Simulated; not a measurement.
# EuCo2P2: the cost of one run

Method: DFT PBE+U (U_eff = 6 eV on Eu 4f), scalar-relativistic, plane waves, PAW.

These runs use a low cutoff (300 eV) and a coarse mesh on purpose, to show what cheap settings give: their numbers aren't properties of the material.

## (1) The system as given

It takes space group I4/mmm (No. 139, tetragonal). Conventional cell: a = 3.760 Å, b = 3.760 Å, c = 11.337 Å, α = 90.00°, β = 90.00°, γ = 90.00°. Eu (site symmetry 4/mmm) is surrounded by 8 P at 3.15 Å and 8 Co at 3.40 Å. Around Co (site symmetry -4m2) lie 4 P at 2.20 Å. Around P (site symmetry 4mm) lie 4 Co at 2.20 Å and 4 Eu at 3.15 Å.

Structure file:

```cif
data_structure
_symmetry_space_group_name_H-M 'I4/mmm'
_symmetry_Int_Tables_number 139
_cell_length_a 3.7597
_cell_length_b 3.7597
_cell_length_c 11.3369
_cell_angle_alpha 90.000
_cell_angle_beta 90.000
_cell_angle_gamma 90.000
_cell_volume 160.25
loop_
_atom_site_label
_atom_site_type_symbol
_atom_site_symmetry_multiplicity
_atom_site_Wyckoff_symbol
_atom_site_fract_x
_atom_site_fract_y
_atom_site_fract_z
_atom_site_occupancy
Eu1 Eu 2 a 0.00000 0.00000 0.00000 1
Co1 Co 4 d 0.00000 0.50000 0.25000 1
P1 P 4 e 0.00000 0.00000 0.35035 1
```

Starting moments: Eu 7.00; Co 1.50 μB.

## (2) First run, at the start cell

The input, input.yaml:

```yaml
crystal:
  lattice:
    - [-1.87985, 1.87985, 5.66845]
    - [1.87985, -1.87985, 5.66845]
    - [1.87985, 1.87985, -5.66845]
  atoms:
    - { symbol: Eu, position: [0.0, 0.0, 0.0], spin: 7.0 }
    - { symbol: Co, position: [0.75, 0.25, 0.5], spin: 1.5 }
    - { symbol: Co, position: [0.25, 0.75, 0.5], spin: 1.5 }
    - { symbol: P, position: [0.35034909, 0.35034909, 0.0] }
    - { symbol: P, position: [0.64965091, 0.64965091, 0.0] }
basis:
  ecutwfc: 300
  ecutrho_ratio: 4
kpoints:
  mp_grid: { grid: [5, 5, 5] }
hamiltonian:
  xc: pbe
  hubbard: { sites: [{ species: Eu, l: f, u_eff: 6.0 }] }
scf:
  occupations: { method: gaussian, width: 0.05 }
output:
  forces: true
  stress: true
  eigenvalues: true
  populations: true
  hubbard: { sites: [{ species: Eu, l: f }] }
magnetization:
  spin_polarized: true
```

Command:

```console
$ dft run input.yaml --threads 2 --pin off --max-ram 5120MiB --backend cpu --events-out ev --progress --plain --runs-dir out
```

Q: Estimate wall time and peak memory on 2 threads of Intel Xeon 6975P-C (Granite Rapids), shared host.

About 6.7 s, with a peak of 0.49 GiB.
